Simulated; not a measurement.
# Sn3TePt: a trial structure relaxed, part 2 of 2

Aim: relax a trial structure of Sn3TePt and see where it ends.

DFT PBE, scalar-relativistic, plane waves, PAW. The steps go on from the part before.

## Step 4: Relaxation on the finer mesh

The end of the coarse run is made exact in the group found at a tolerance of 0.06 Å and reduced to its primitive cell.

The input, input.yaml:

```yaml
crystal:
  lattice:
    - [5.3123541652, 0.0, 0.0]
    - [0.0, 5.3123541652, 0.0]
    - [0.0, 0.0, 5.3123541652]
  atoms:
    - { symbol: Sn, position: [0.5, 0.0, 0.0] }
    - { symbol: Sn, position: [0.0, 0.5, 0.0] }
    - { symbol: Sn, position: [0.0, 0.0, 0.5] }
    - { symbol: Te, position: [0.5, 0.5, 0.5] }
    - { symbol: Pt, position: [0.0, 0.0, 0.0] }
basis:
  ecutwfc: 420
kpoints:
  mp_grid: { grid: [8, 8, 8] }
hamiltonian:
  xc: pbe
scf:
  occupations: { method: gaussian, width: 0.1 }
output:
  forces: true
  stress: true
  eigenvalues: true
relax:
  adjacent_minimum: "off"
  f_tol: 0.01
  max_steps: 80
  cell: { stress_tol: 0.05 }
```

The run is started by

```
$ dft run input.yaml --threads 1 --pin off --max-ram 2560MiB --backend cpu --events-out ev --progress --plain --runs-dir out
```

The program printed, cut to the lines that bear on the results:

```text
Warning: RAYON_NUM_THREADS=1 ignored (pool sized by the plan → 1); use --threads N
[...]
Pseudopotentials: kind: paw
Pseudopotential: Sn, paw, valence charge 14, recommended cutoff 420 eV (normal), Sn.paw
Pseudopotential: Te, paw, valence charge 16, recommended cutoff 420 eV (normal), Te.paw
Pseudopotential: Pt, paw, valence charge 18, recommended cutoff 420 eV (normal), Pt.paw
Functional definition: PBE
[...]
Crystal: 5 atoms, lattice volume = 149.921 Å³
Basis set: ecut = 420 eV, 2945 PW (Γ), exchange–correlation on 72×72×72 points (8 copies of the dense FFT grid, shifted against one another)
Bands: 46, of which v1, the nominal top of the filled ones, is band 38 counted from 1 (37 counted from 0)
Symmetry: 48 space group operations
Space group: Pm-3m (ITA 221), of the structure as read, at distance tolerance 5.3e-5 Å
k-points: 35 of 512
[...]
       -0.005724       0.000000      -0.000000
        0.000000      -0.005724       0.000000
       -0.000000       0.000000      -0.005724
  P = ⅓ Tr σ = -0.0057 GPa (-0.057 kbar)
--- Band table (eV; the first three rows and the last of 35) ---
[...]
--- Relaxed structure (3 steps of the walk, 3 accepted, 1 SCFs on fresh bases) ---
  F+E_penalty+E_count = -37575.92725058 eV   max|allowed force component| = 6.968e-30 eV/Å   (the final SCF, on the basis selected at the relaxed cell)
  cell:  # Å, volume = 147.9905 Å³
    - [5.289459375072214, -3.851859888774472e-34, -3.209883240645393e-34]
    - [-1.2839532962581572e-34, 5.289459375072214, 0.0]
    - [-5.777789833161707e-34, 0.0, 5.289459375072214]
  atoms:
    - { symbol: Sn, position: [0.5, -8.338372658035826e-35, 7.250758833029575e-36] }
    - { symbol: Sn, position: [1.2447135996780755e-34, 0.5, -4.8338392220838246e-36] }
    - { symbol: Sn, position: [1.365559580229979e-34, 3.4441104457060537e-35, 0.5] }
    - { symbol: Te, position: [0.5, 0.5, 0.5] }
    - { symbol: Pt, position: [-2.199396846035891e-34, -4.4108782901198513e-35, -4.833839222039862e-36] }
```

Run time: 42 s. Hardware: 1 thread of Intel Xeon Platinum 8488C (Sapphire Rapids), shared host; peak memory 0.56 GiB.

Relaxation path:

```
step  energy from step 1 (eV/cell)  largest force component (eV/Å)  pressure (GPa)  volume (Å³)
   1                        0.0000                          0.0000           -0.72       149.92
   2                       -0.0046                          0.0000            0.25       147.33
   3                       -0.0050                          0.0000           -0.01       147.99
   4                       -0.0044                          0.0000           -0.01       147.99
```

Step 1 is the start. Step 4 repeats the geometry before it on a plane-wave basis chosen anew for that cell, so its energy need not be comparable with the rows above.

|  | before | after | change |
| --- | --- | --- | --- |
| a (Å) | 5.312 | 5.289 | -0.4 % |
| b (Å) | 5.312 | 5.289 | -0.4 % |
| c (Å) | 5.312 | 5.289 | -0.4 % |
| volume (Å³/atom) | 29.98 | 29.60 | -1.3 % |
| shortest distance (Å) | 2.656 | 2.645 | -0.4 % |
| space group (0.01 Å) | Pm-3m | Pm-3m | same |

The run keeps the 48 symmetry operations of the start, so it could not have lowered the symmetry.

## Step 5: Variant: ecutwfc 700 eV

The input, input.yaml:

```yaml
crystal:
  lattice:
    - [5.2894593751, 0.0, 0.0]
    - [0.0, 5.2894593751, 0.0]
    - [0.0, 0.0, 5.2894593751]
  atoms:
    - { symbol: Sn, position: [0.5, 0.0, 0.0] }
    - { symbol: Sn, position: [0.0, 0.5, 0.0] }
    - { symbol: Sn, position: [0.0, 0.0, 0.5] }
    - { symbol: Te, position: [0.5, 0.5, 0.5] }
    - { symbol: Pt, position: [0.0, 0.0, 0.0] }
basis:
  ecutwfc: "700 eV"
kpoints:
  mp_grid: { grid: [8, 8, 8] }
hamiltonian:
  xc: pbe
scf:
  occupations: { method: gaussian, width: 0.1 }
output:
  forces: true
  eigenvalues: true
  stress: true
```

The run is started by

```
$ dft run input.yaml --threads 1 --pin off --max-ram 2560MiB --backend cpu --events-out ev --progress --plain --runs-dir out
```

The program printed, cut to the lines that bear on the results:

```text
Warning: RAYON_NUM_THREADS=1 ignored (pool sized by the plan → 1); use --threads N
[...]
Pseudopotentials: kind: paw
Pseudopotential: Sn, paw, valence charge 14, recommended cutoff 420 eV (normal), Sn.paw
Pseudopotential: Te, paw, valence charge 16, recommended cutoff 420 eV (normal), Te.paw
Pseudopotential: Pt, paw, valence charge 18, recommended cutoff 420 eV (normal), Pt.paw
Functional definition: PBE
[...]
Crystal: 5 atoms, lattice volume = 147.991 Å³
Basis set: ecut = 700 eV, 6235 PW (Γ), exchange–correlation on 96×96×96 points (8 copies of the dense FFT grid, shifted against one another)
Bands: 46, of which v1, the nominal top of the filled ones, is band 38 counted from 1 (37 counted from 0)
Symmetry: 48 space group operations
Space group: Pm-3m (ITA 221), of the structure as read, at distance tolerance 5.3e-5 Å
k-points: 35 of 512
[...]
SCF iter   1: F=—  HF=-37575.937821 eV  |F-HF|=—  |Δ(HF+E_count)|=         —  Δρ=2.42e-3  dr2=1.88e-2  ethr=1.77e-3  ⟨swp⟩=7.7  Hψ=6611  notcnv=0
[...]
SCF iter   7: F=-37575.935031 eV  HF=-37575.935031 eV  |F-HF|=5.97e-10  |Δ(HF+E_count)|=   1.41e-7  Δρ=4.00e-6  dr2=2.79e-8  ethr=1.32e-10  ⟨swp⟩=11.1  Hψ=7608  notcnv=0
[...]
SCF converged after 7 iterations
Free energy (F): -37575.935031 eV
[...]
E sigma→0 (E₀):  -37575.925943 eV
Entropy (-TS):   -0.018177 eV (-3.635 meV/atom)
Fermi energy:    10.277961 eV
[...]
--- Forces (eV/Å), atoms counted from 1 ---
  atom   1  Sn    -0.00000000    -0.00000000    -0.00000000
  atom   2  Sn     0.00000000     0.00000000    -0.00000000
  atom   3  Sn     0.00000000     0.00000000     0.00000000
  atom   4  Te     0.00000000    -0.00000000     0.00000000
  atom   5  Pt    -0.00000000     0.00000000     0.00000000
[...]
--- Stress (GPa, compression-positive) ---
       -0.020716      -0.000000       0.000000
       -0.000000      -0.020716       0.000000
        0.000000       0.000000      -0.020716
  P = ⅓ Tr σ = -0.0207 GPa (-0.207 kbar)
--- Band table (eV; the first three rows and the last of 35) ---
[...]
```

Run time: 22 s. Hardware: 1 thread of Intel Xeon Platinum 8488C (Sapphire Rapids), shared host; peak memory 0.77 GiB.

| run | ending | energy change | pressure (GPa) | gap (eV) | force (eV/Å) | cycles | time |
| --- | --- | --- | --- | --- | --- | --- | --- |
| step 4 | converged | 0 | 0.0 | 0.00 | 0.00 | - | 42 s |
| variant | converged | -1.6 meV/atom | 0.0 | 0.00 | 0.00 | 7 | 22 s |

Changing the cutoff moves the energy by -1.6 meV/atom. More plane waves (700 against 420 eV) lower the energy, so the reference carries at least that much basis error.

## Step 6: Summary of results

What follows sums up all 2 parts. Changes of volume or cell count from the first structure of part 1.

| quantity | value |
| --- | --- |
| symmetry at the end (tolerance 0.05 Å) | space group Pm-3m (No. 221) |
| conventional cell | a = 5.289 Å, b = 5.289 Å, c = 5.289 Å, α = 90.00°, β = 90.00°, γ = 90.00° |
| volume | 29.60 Å³/atom |
| energy over the elements, grey Sn | -0.06 eV/atom |
| gap on the mesh | none (metal) |

The space group Pm-3m (No. 221) is kept, and the volume per atom grows by 21.1 % from the first guess. It lies below the elements, which doesn't yet make it stable: competing phases were not computed in this session. No finished test with a distortion of lower symmetry is shown, so the end may be a saddle point. The runs treat Pt, Te without spin-orbit coupling.
